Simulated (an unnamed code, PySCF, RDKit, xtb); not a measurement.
# Isomers of CH9HfN3, a sample narrowed down

A sample of isomers of CH9HfN3 is drawn. Aim: find which of them has the lowest free energy at 298.15 K, then its properties. The sample is small against all isomers, and the most stable one of this formula need not be in it. One structure proposed beforehand is put among the starts (marked given), to see whether the search confirms or beats it.

The funnel: GFN2-xTB relaxations, single points with a density functional, relaxations at PBE0-D4/def2-SVP, harmonic vibrations (at GFN2-xTB), and a last energy at a higher level. All values are calculated.

1 further run of the same task is left out (set aside as unsound or not needed).

**1. Drawing up candidates**

Isomers were drawn by moving bonds and hydrogen atoms under normal valences; this is a sample, not all of them. O–O, O–halogen and N–halogen bonds and N–N–N chains are not drawn. That gives 1 candidate.

```csv
label,SMILES,spin
c698,[CH3][Hf]([NH2])([NH2])[NH2],singlet
```

Candidates are built by distance geometry, with a force field where one applies, in up to four conformers (letters a to d). 6 more come from a given structure, shaken or with two atoms exchanged.

**2. Cheap relaxation of all starts**

All 8 starts are relaxed the same way. One of them, c064 (given structure shaken), in full:

The input, start.xyz:

```xyz
14
c064
C     -1.471634     1.178861    -0.011448
Hf     0.126523    -0.387840     0.058852
N      1.838091     0.843022     1.447947
N     -0.722978    -2.011152     0.625320
N      1.305233    -0.175383    -1.400911
H     -2.138145     1.407452     1.421641
H     -1.190857     2.357422    -0.163706
H     -2.263722     1.372683    -0.535936
H      1.750902     1.418013     2.467814
H      2.557463     1.269693     1.160263
H     -0.751120    -2.717258    -0.476999
H     -1.327330    -2.085018     0.502544
H      1.139884    -0.951519    -2.348956
H      2.134679     0.279711    -1.524973
```

Started as:

```console
xtb start.xyz --gfn 2 --opt --uhf 2
```

Output, cut to the lines that bear on the results:

```text
* xtb version 6.7.1
[...]
          :  # basis functions                  35          :
[...]
          :  # electrons                        32          :
[...]
          :  Hamiltonian                  GFN2-xTB          :
[...]
          :  net charge                          0          :
          :  unpaired electrons                  2          :
[...]
   *** convergence criteria satisfied after 45 iterations ***
[...]
   *** GEOMETRY OPTIMIZATION CONVERGED AFTER 56 ITERATIONS ***
[...]
   *** convergence criteria satisfied after 3 iterations ***
[...]
         ::                     SUMMARY                     ::
         :::::::::::::::::::::::::::::::::::::::::::::::::::::
         :: total energy             -16.825041546933 Eh    ::
         :: gradient norm              0.000816036507 Eh/a0 ::
         :: HOMO-LUMO gap              0.279394039677 eV    ::
         ::.................................................::
         :: SCC energy               -17.003034360026 Eh    ::
         :: -> isotropic ES            0.059007199829 Eh    ::
         :: -> anisotropic ES          0.001650647309 Eh    ::
         :: -> anisotropic XC          0.008932684473 Eh    ::
         :: -> dispersion             -0.006354294727 Eh    ::
         :: repulsion energy           0.177992813093 Eh    ::
         :: add. restraining           0.000000000000 Eh    ::
         :: total charge              -0.000000000011 e     ::
         :::::::::::::::::::::::::::::::::::::::::::::::::::::
[...]
        17        0.9955           -0.2562509              -6.9729 (HOMO)
        18        0.0045           -0.2459834              -6.6935 (LUMO)
[...]
     #   Z          covCN         q      C6AA      α(0)
     1   6          3.564    -0.192    25.295     7.327
     2  72          3.197     0.511   160.635    27.283
     3   7          2.464    -0.476    32.662     8.487
     4   7          2.464    -0.476    32.672     8.488
     5   7          2.464    -0.465    32.331     8.444
     6   1          0.930     0.062     2.174     2.305
     7   1          0.927     0.061     2.191     2.314
     8   1          0.927     0.061     2.189     2.313
     9   1          0.870     0.150     1.402     1.854
    10   1          0.884     0.150     1.394     1.848
    11   1          0.884     0.150     1.395     1.849
    12   1          0.870     0.149     1.406     1.857
    13   1          0.908     0.158     1.339     1.810
    14   1          0.906     0.158     1.341     1.812
[...]
molecular dipole:
                 x           y           z       tot (Debye)
 q only:       -0.388       0.291       0.109
   full:       -0.477       0.299       0.270       1.588
molecular quadrupole (traceless):
[...]
          | TOTAL ENERGY              -16.825041546933 Eh   |
          | GRADIENT NORM               0.000816036507 Eh/α |
          | HOMO-LUMO GAP               0.279394039677 eV   |
           -------------------------------------------------
[...]
```

**3. Distinct minima at GFN2-xTB**

8 of the 8 relaxations converged; the search merged 4 into others by its test of bonds and energy. 4 distinct structures remain:

```csv
label,start,SMILES after,spin,energy (kcal/mol),note
c211,altered,[CH3][Hf]([NH2])([NH2])[NH2],singlet,0.0,
c698b,drawn,[CH3][Hf]([NH2])([NH2])[NH2],singlet,0.3,
c064,altered,[CH3][Hf]([NH2])([NH2])[NH2] ‡,triplet,58.8,
c980,altered,[CH2][Hf]([NH2])[NH2].[NH3] ‡,triplet,83.0,loosely bound
```

‡ marks the bonded skeleton alone, with all bonds drawn single: no Lewis structure was assigned that passes a check against the bond lengths.

GFN2-xTB has no spin polarisation, so it can't rank spin states and is rough for open shells.

**4. Screening with a density functional**

A choice of the minima (the low ones first, few conformers of a pattern, up to a cap) and the lowest that fell apart get a single point at r2SCAN-D4/def2-SVP on the tight-binding geometry. Some singlets are also tried as triplets at the same geometry (label ending in t). The first, c211:

The input, input.yaml:

```yaml
crystal:
  periodic: [false, false, false]
  atoms:
    - {symbol: C, position_ang: [-1.595142, 1.276038, 0.231396]}
    - {symbol: Hf, position_ang: [0.119940, -0.185844, 0.074930]}
    - {symbol: "N", position_ang: [1.560756, 0.626056, 1.303368]}
    - {symbol: "N", position_ang: [-0.764395, -2.018862, 0.396153]}
    - {symbol: "N", position_ang: [1.134192, -0.463927, -1.703225]}
    - {symbol: H, position_ang: [-1.973541, 1.272951, 1.264674]}
    - {symbol: H, position_ang: [-1.322822, 2.315834, 0.008035]}
    - {symbol: H, position_ang: [-2.454321, 1.039764, -0.409950]}
    - {symbol: H, position_ang: [1.366936, 1.507747, 1.779659]}
    - {symbol: H, position_ang: [2.544122, 0.671387, 1.035511]}
    - {symbol: H, position_ang: [-0.585697, -2.822861, -0.204293]}
    - {symbol: H, position_ang: [-1.756820, -2.067559, 0.629705]}
    - {symbol: H, position_ang: [1.091278, -1.400272, -2.111155]}
    - {symbol: H, position_ang: [2.126868, -0.220321, -1.702500]}
basis:
  gaussian: {orbitals: def2-SVP}
scf: {lower_state_search: "off"}
output: {orbitals: {seedname: orbitals}}
hamiltonian: {xc: {name: r2SCAN}, dispersion: d4}
total_charge: 0
```

Started as:

```console
dft run input.yaml --threads 2 --pin off --max-ram 6090MiB --events-out events.jsonl --progress --plain --runs-dir runs
```

Output, cut to the lines that bear on the results:

```text
Warning: RAYON_NUM_THREADS=2 ignored (pool sized by the plan → 2); use --threads N
Functional definition: r2SCAN
  name "r2SCAN"
[...]
1510 factors; their error is unknown
[...]
mean field -6956.06165041 eV, -255.6305506648 hartree, gradient 5.7e-6 eV, S^2 0.000000; 0 other end points of the search recorded, 0 dependent functions left out
reference -6956.06167535 eV, -255.6305515813 hartree; 24, 24 occupied and 109, 109 virtual orbitals, 1510 factors
Total energy: -6956.13048788 eV, -255.6330803949 hartree
Checks for a lower state left out: stability, starts, cluster_reference, orbital_swaps, neighbouring_geometries, increment
```

It took 2.9 s on 2 threads of Arm Neoverse V2, shared host; peak memory 0.17 GiB.

Relative energies in kcal/mol, each column from its lowest structure that stays in one piece:

```csv
label,SMILES,spin,GFN2-xTB,r2SCAN-D4/def2-SVP
c698b,[CH3][Hf]([NH2])([NH2])[NH2],singlet,0.3,0.0
c211,[CH3][Hf]([NH2])([NH2])[NH2],singlet,0.0,5.9
c064,[CH3][Hf]([NH2])([NH2])[NH2] ‡,triplet,58.8,91.3
c980,[CH2][Hf]([NH2])[NH2].[NH3] ‡,triplet,83.0,92.2
c698bt,[CH3][Hf]([NH2])([NH2])[NH2],triplet,–,102.8
```

‡ marks the bonded skeleton alone, with all bonds drawn single: no Lewis structure was assigned that passes a check against the bond lengths.

**5. Relaxing the best candidates**

3 candidates are relaxed at PBE0-D4/def2-SVP (chosen among the lowest in one piece, with other spins of them). The first, c211:

input.yaml: that of step 4 with these lines changed.

```diff
@@ -6,4 +6,4 @@
     - {symbol: "N", position_ang: [1.560756, 0.626056, 1.303368]}
-    - {symbol: "N", position_ang: [-0.764395, -2.018862, 0.396153]}
-    - {symbol: "N", position_ang: [1.134192, -0.463927, -1.703225]}
+    - {symbol: N, position_ang: [-0.764395, -2.018862, 0.396153]}
+    - {symbol: N, position_ang: [1.134192, -0.463927, -1.703225]}
     - {symbol: H, position_ang: [-1.973541, 1.272951, 1.264674]}
@@ -18,6 +18,10 @@
 basis:
-  gaussian: {orbitals: def2-SVP}
-scf: {lower_state_search: "off"}
-output: {orbitals: {seedname: orbitals}}
-hamiltonian: {xc: {name: r2SCAN}, dispersion: d4}
-total_charge: 0
+  gaussian:
+    orbitals: def2-SVP
+hamiltonian:
+  xc: {name: PBE0}
+  dispersion: d4
+relax:
+  f_tol: 0.006
+scf:
+  lower_state_search: "off"
```

Started as:

```console
dft run input.yaml --threads 2 --pin off --max-ram 6090MiB --events-out events.jsonl --progress --plain --runs-dir runs
```

Output, cut to the lines that bear on the results:

```text
Warning: RAYON_NUM_THREADS=2 ignored (pool sized by the plan → 2); use --threads N
[...]
Functional definition: PBE0
  name "PBE0"
[...]
1481 factors; integrals over basis functions are off by at most 4.5e-4 eV
[...]
mean field -6951.71013297 eV, -255.4706353483 hartree, gradient 1.7e-6 eV, S^2 0.000000; 0 other end points of the search recorded, 0 dependent functions left out
[...]
reference -6951.71018746 eV, -255.4706373506 hartree; 24, 24 occupied and 109, 109 virtual orbitals, 1481 factors
relax step   1: F+E_penalty+E_count = -6951.92800469 eV  Δ(F+E_penalty+E_count) = +0.000e0 eV  max|allowed force component| = 5.476e-1 eV/Å  Δτ_max = 0.0000 Å  (18 SCF iters, accepted)
[...]
relax step   6: F+E_penalty+E_count = -6952.48328400 eV  Δ(F+E_penalty+E_count) = -2.746e-2 eV  max|allowed force component| = 3.413e-1 eV/Å  Δτ_max = 0.2000 Å  (21 SCF iters, accepted)
[...]
Atom 5 at    -2.134143     1.214083     0.915973 Å, force    -0.000432     0.000196     0.000250 eV/Å
Atom 6 at    -1.205603     2.271601    -0.165144 Å, force     0.000023     0.000734    -0.000281 eV/Å
Atom 7 at    -2.243971     1.001763    -0.842564 Å, force    -0.000151    -0.000244    -0.000834 eV/Å
Atom 8 at     1.876234     1.439263     1.415167 Å, force     0.000006    -0.000275     0.000265 eV/Å
Atom 9 at     1.875126     0.023822     2.254145 Å, force     0.000484    -0.000374    -0.000613 eV/Å
Atom 10 at    -0.501028    -2.920954     0.108116 Å, force     0.000101     0.000523     0.000207 eV/Å
Atom 11 at    -1.155415    -2.171721     1.418742 Å, force     0.000027    -0.000335     0.000458 eV/Å
Atom 12 at     0.461365    -0.453407    -2.660150 Å, force    -0.000029     0.000619    -0.000080 eV/Å
Atom 13 at     1.961351    -0.085957    -2.092285 Å, force     0.000225    -0.000711    -0.000369 eV/Å
Dipole moment:     0.204669    -0.171931     0.008374 e Å
Checks for a lower state left out: stability, starts, cluster_reference, orbital_swaps, neighbouring_geometries, increment
```

Run time: 66 s. Hardware: 2 threads of Arm Neoverse V2, shared host; peak memory 0.31 GiB.

Energy change by step (eV): 0.0000, -0.2193, -0.3760, -0.4732, -0.5278, -0.5553, -0.5277, -0.5692, -0.5801, -0.5917, -0.6030, -0.6102, -0.6007, -0.6245, -0.6363, -0.6497, -0.6587, -0.6643, -0.6646, -0.6648.

After the run. Bond lengths: C1–Hf2 2.241 Å, Hf2–N3 2.041 Å, Hf2–N4 2.041 Å, Hf2–N5 2.041 Å, C1–H6 1.106 Å, C1–H7 1.106 Å, C1–H8 1.106 Å, N3–H9 1.019 Å, N3–H10 1.017 Å, N4–H11 1.017 Å, N4–H12 1.019 Å, N5–H13 1.019 Å, N5–H14 1.017 Å. Some angles: C1–Hf2–N3 107.4°, C1–Hf2–N4 107.4°, C1–Hf2–N5 107.5°, N3–Hf2–N4 111.5°, N3–Hf2–N5 111.4°, N4–Hf2–N5 111.5°, Hf2–C1–H6 112.0°, Hf2–C1–H7 112.1°, Hf2–C1–H8 112.1°, Hf2–N3–H9 123.2°.

**6. Ranking at PBE0-D4/def2-SVP**

```csv
label,spin,r2SCAN-D4/def2-SVP (kcal/mol),"PBE0-D4/def2-SVP, relaxed (kcal/mol)",time,note
c698b,singlet,0.0,0.0,42 s,same minimum as c211
c211,singlet,5.9,0.0,66 s,
c064,triplet,91.3,73.5,4.3 min,fell apart ([CH3].[NH2][Hf]([NH2])[NH2] ‡)
```

‡ marks the bonded skeleton alone, with all bonds drawn single: no Lewis structure was assigned that passes a check against the bond lengths.

c698b: Bond lengths: C1–Hf2 2.241 Å, Hf2–N3 2.041 Å, Hf2–N4 2.041 Å, Hf2–N5 2.041 Å, C1–H6 1.106 Å, C1–H7 1.106 Å, C1–H8 1.106 Å, N3–H9 1.017 Å, N3–H10 1.019 Å, N4–H11 1.017 Å, N4–H12 1.019 Å, N5–H13 1.017 Å, N5–H14 1.019 Å. Some angles: C1–Hf2–N3 107.5°, C1–Hf2–N4 107.5°, C1–Hf2–N5 107.5°, N3–Hf2–N4 111.4°, N3–Hf2–N5 111.4°, N4–Hf2–N5 111.4°, Hf2–C1–H6 112.1°, Hf2–C1–H7 112.1°, Hf2–C1–H8 112.1°, Hf2–N3–H9 128.8°.

c211: Bond lengths: C1–Hf2 2.241 Å, Hf2–N3 2.041 Å, Hf2–N4 2.041 Å, Hf2–N5 2.041 Å, C1–H6 1.106 Å, C1–H7 1.106 Å, C1–H8 1.106 Å, N3–H9 1.019 Å, N3–H10 1.017 Å, N4–H11 1.017 Å, N4–H12 1.019 Å, N5–H13 1.019 Å, N5–H14 1.017 Å. Some angles: C1–Hf2–N3 107.4°, C1–Hf2–N4 107.4°, C1–Hf2–N5 107.5°, N3–Hf2–N4 111.5°, N3–Hf2–N5 111.4°, N4–Hf2–N5 111.5°, Hf2–C1–H6 112.0°, Hf2–C1–H7 112.1°, Hf2–C1–H8 112.1°, Hf2–N3–H9 123.2°.

c064: Bond lengths: Hf2–N3 2.035 Å, Hf2–N4 2.041 Å, Hf2–N5 2.036 Å, C1–H6 1.091 Å, C1–H7 1.091 Å, C1–H8 1.092 Å, N3–H9 1.019 Å, N3–H10 1.018 Å, N4–H11 1.019 Å, N4–H12 1.018 Å, N5–H13 1.019 Å, N5–H14 1.019 Å. Some angles: N3–Hf2–N4 120.3°, N3–Hf2–N5 119.8°, N4–Hf2–N5 119.9°, Hf2–N3–H9 124.6°, Hf2–N3–H10 127.7°, Hf2–N4–H11 126.3°, Hf2–N4–H12 126.3°, Hf2–N5–H13 126.6°, Hf2–N5–H14 126.1°, H9–N3–H10 107.7°.

**7. Vibrations and thermal terms**

The lowest few go on as finalists (c064 drops out). In this search the thermal terms come from GFN2-xTB at its own nearest minimum. The first, c211:

The input, start.xyz:

```xyz
14
c211
C     -1.542658     1.228708    -0.018282
Hf     0.173548    -0.210288     0.050345
N      1.502893     0.491036     1.431171
N     -0.576380    -2.029758     0.592127
N      1.000036    -0.268059    -1.815053
H     -2.134143     1.214083     0.915973
H     -1.205603     2.271601    -0.165144
H     -2.243971     1.001763    -0.842564
H      1.876234     1.439263     1.415167
H      1.875126     0.023822     2.254145
H     -0.501028    -2.920954     0.108116
H     -1.155415    -2.171721     1.418742
H      0.461365    -0.453407    -2.660150
H      1.961351    -0.085957    -2.092285
```

Started as:

```console
xtb start.xyz --gfn 2 --ohess tight
```

Output, cut to the lines that bear on the results:

```text
* xtb version 6.7.1
[...]
          :  # basis functions                  35          :
[...]
          :  # electrons                        32          :
[...]
          :  Hamiltonian                  GFN2-xTB          :
[...]
          :  net charge                          0          :
          :  unpaired electrons                  0          :
[...]
   *** convergence criteria satisfied after 40 iterations ***
[...]
   *** GEOMETRY OPTIMIZATION CONVERGED AFTER 54 ITERATIONS ***
[...]
   *** convergence criteria satisfied after 3 iterations ***
[...]
         ::                     SUMMARY                     ::
         :::::::::::::::::::::::::::::::::::::::::::::::::::::
         :: total energy             -16.918957229292 Eh    ::
         :: gradient norm              0.000536693550 Eh/a0 ::
         :: HOMO-LUMO gap              2.840499598714 eV    ::
         ::.................................................::
         :: SCC energy               -17.089462151075 Eh    ::
         :: -> isotropic ES            0.041242067659 Eh    ::
         :: -> anisotropic ES          0.000576055626 Eh    ::
         :: -> anisotropic XC          0.008754013971 Eh    ::
         :: -> dispersion             -0.006414441655 Eh    ::
         :: repulsion energy           0.170504921783 Eh    ::
         :: add. restraining           0.000000000000 Eh    ::
         :: total charge               0.000000000000 e     ::
         :::::::::::::::::::::::::::::::::::::::::::::::::::::
[...]
        16        2.0000           -0.3397467              -9.2450 (HOMO)
        17                         -0.2353595              -6.4045 (LUMO)
[...]
molecular dipole:
                 x           y           z       tot (Debye)
 q only:        0.060      -0.047       0.001
   full:        0.360      -0.291       0.013       1.176
molecular quadrupole (traceless):
[...]
          | TOTAL ENERGY              -16.918957229304 Eh   |
          | TOTAL ENTHALPY            -16.806353718829 Eh   |
          | TOTAL FREE ENERGY         -16.859587249878 Eh   |
          | GRADIENT NORM               0.000536842878 Eh/α |
[...]
```

**8. Zero-point energy and free-energy terms**

As xtb prints them, at 298.15 K, with its own treatment of low modes:

```csv
label,SMILES,spin,lowest mode (cm⁻¹),zero-point (kcal/mol),G − E (kcal/mol)
c211,[CH3][Hf]([NH2])([NH2])[NH2],singlet,18,61.7,37.3
```

**9. The final energy**

Single points at CCSD(T)/def2-SVP + MP2/def2-TZVPP - MP2/def2-SVP on the refined geometries decide the order.

c211, CCSD(T)/def2-SVP:

The input, input.yaml:

```yaml
basis:
  gaussian: {orbitals: def2-SVP}
crystal:
  periodic: [false, false, false]
  atoms:
    - symbol: C
      position_ang: [-1.542658, 1.228708, -0.018282]
    - symbol: Hf
      position_ang: [0.173548, -0.210288, 0.050345]
    - symbol: "N"
      position_ang: [1.502893, 0.491036, 1.431171]
    - symbol: N
      position_ang: [-0.576380, -2.029758, 0.592127]
    - symbol: "N"
      position_ang: [1.000036, -0.268059, -1.815053]
    - symbol: H
      position_ang: [-2.134143, 1.214083, 0.915973]
    - symbol: H
      position_ang: [-1.205603, 2.271601, -0.165144]
    - symbol: H
      position_ang: [-2.243971, 1.001763, -0.842564]
    - symbol: H
      position_ang: [1.876234, 1.439263, 1.415167]
    - symbol: H
      position_ang: [1.875126, 0.023822, 2.254145]
    - symbol: H
      position_ang: [-0.501028, -2.920954, 0.108116]
    - symbol: H
      position_ang: [-1.155415, -2.171721, 1.418742]
    - symbol: H
      position_ang: [0.461365, -0.453407, -2.660150]
    - symbol: H
      position_ang: [1.961351, -0.085957, -2.092285]
correlation: {method: ccsd_t, frozen_orbitals: {H: 0, Hf: 0, C: 1, "N": 1}}
magnetization: {spin_polarized: false}
```

Started as:

```console
dft run input.yaml --threads 2 --pin off --max-ram 6090MiB --events-out events.jsonl --progress --plain --runs-dir runs
```

Output, cut to the lines that bear on the results:

```text
Warning: RAYON_NUM_THREADS=2 ignored (pool sized by the plan → 2); use --threads N
Functional definition: HF
  name "HF"
[...]
1369 factors; integrals over basis functions are off by at most 1.1e-3 eV
[...]
mean field -6908.54656354 eV, -253.8844034289 hartree, gradient 1.8e-6 eV, S^2 0.000000; 0 other end points of the search recorded, 0 dependent functions left out
4 core orbitals not correlated: weight in the atoms' cores, before any rotation towards them, 1.000 or more for the frozen orbitals, at most 0.000 for the correlated occupied ones
reference -6908.54656354 eV, -253.8844034289 hartree; 20, 20 occupied and 109, 109 virtual orbitals, 1369 factors
second order -24.52674079 eV of doubles, -0.00000000 eV of singles
cycle   1  -24.95631457 eV  change   -4.3e-1 eV  update   1.3e-1
[...]
cycle   9  -25.74244348 eV  change   -1.4e-5 eV  update   3.6e-5
perturbative correction -0.79421897 eV, -0.0291870089 hartree
Total energy: -6935.08322599 eV, -254.8596077868 hartree
```

Wall time 46 s (2 threads of Arm Neoverse V2, shared host); peak memory 1.1 GiB.

**10. c211 at MP2/def2-TZVPP**

The input, input.yaml:

```yaml
crystal:
  periodic: [false, false, false]
  atoms:
    - {symbol: C, position_ang: [-1.542658, 1.228708, -0.018282]}
    - {symbol: Hf, position_ang: [0.173548, -0.210288, 0.050345]}
    - {symbol: N, position_ang: [1.502893, 0.491036, 1.431171]}
    - {symbol: "N", position_ang: [-0.576380, -2.029758, 0.592127]}
    - {symbol: N, position_ang: [1.000036, -0.268059, -1.815053]}
    - {symbol: H, position_ang: [-2.134143, 1.214083, 0.915973]}
    - {symbol: H, position_ang: [-1.205603, 2.271601, -0.165144]}
    - {symbol: H, position_ang: [-2.243971, 1.001763, -0.842564]}
    - {symbol: H, position_ang: [1.876234, 1.439263, 1.415167]}
    - {symbol: H, position_ang: [1.875126, 0.023822, 2.254145]}
    - {symbol: H, position_ang: [-0.501028, -2.920954, 0.108116]}
    - {symbol: H, position_ang: [-1.155415, -2.171721, 1.418742]}
    - {symbol: H, position_ang: [0.461365, -0.453407, -2.660150]}
    - {symbol: H, position_ang: [1.961351, -0.085957, -2.092285]}
basis:
  gaussian:
    orbitals: def2-TZVPP
correlation:
  method: mp2
  frozen_orbitals: {H: 0, Hf: 0, C: 1, "N": 1}
```

Started as:

```console
dft run input.yaml --threads 2 --pin off --max-ram 6090MiB --events-out events.jsonl --progress --plain --runs-dir runs
```

Output:

```text
Warning: RAYON_NUM_THREADS=2 ignored (pool sized by the plan → 2); use --threads N
[... 2 set-up lines as earlier in the session ...]
  exchange = exact_x
  correlation = 0
1803 factors; integrals over basis functions are off by at most 1.1e-3 eV
mean field evaluation 1: about -6906.6352 eV, gradient 6.8e1 eV
mean field evaluation 2: about -6906.7338 eV, gradient 6.8e1 eV
mean field evaluation 4: about -6915.7447 eV, gradient 4.2e0 eV
mean field evaluation 8: about -6915.8387 eV, gradient 3.5e-1 eV
mean field -6915.83931669 eV, -254.1524071640 hartree, gradient 8.8e-6 eV, S^2 0.000000; 0 other end points of the search recorded, 0 dependent functions left out
4 core orbitals not correlated: weight in the atoms' cores, before any rotation towards them, 1.000 or more for the frozen orbitals, at most 0.000 for the correlated occupied ones
reference -6915.83931669 eV, -254.1524071640 hartree; 20, 20 occupied and 282, 282 virtual orbitals, 1803 factors
second order -31.72038169 eV of doubles, -0.00000000 eV of singles
Total energy: -6947.55969838 eV, -255.3181096903 hartree
```

It took 9.3 s on 2 threads of Arm Neoverse V2, shared host; peak memory 0.86 GiB.

[end of part 1 of 2]
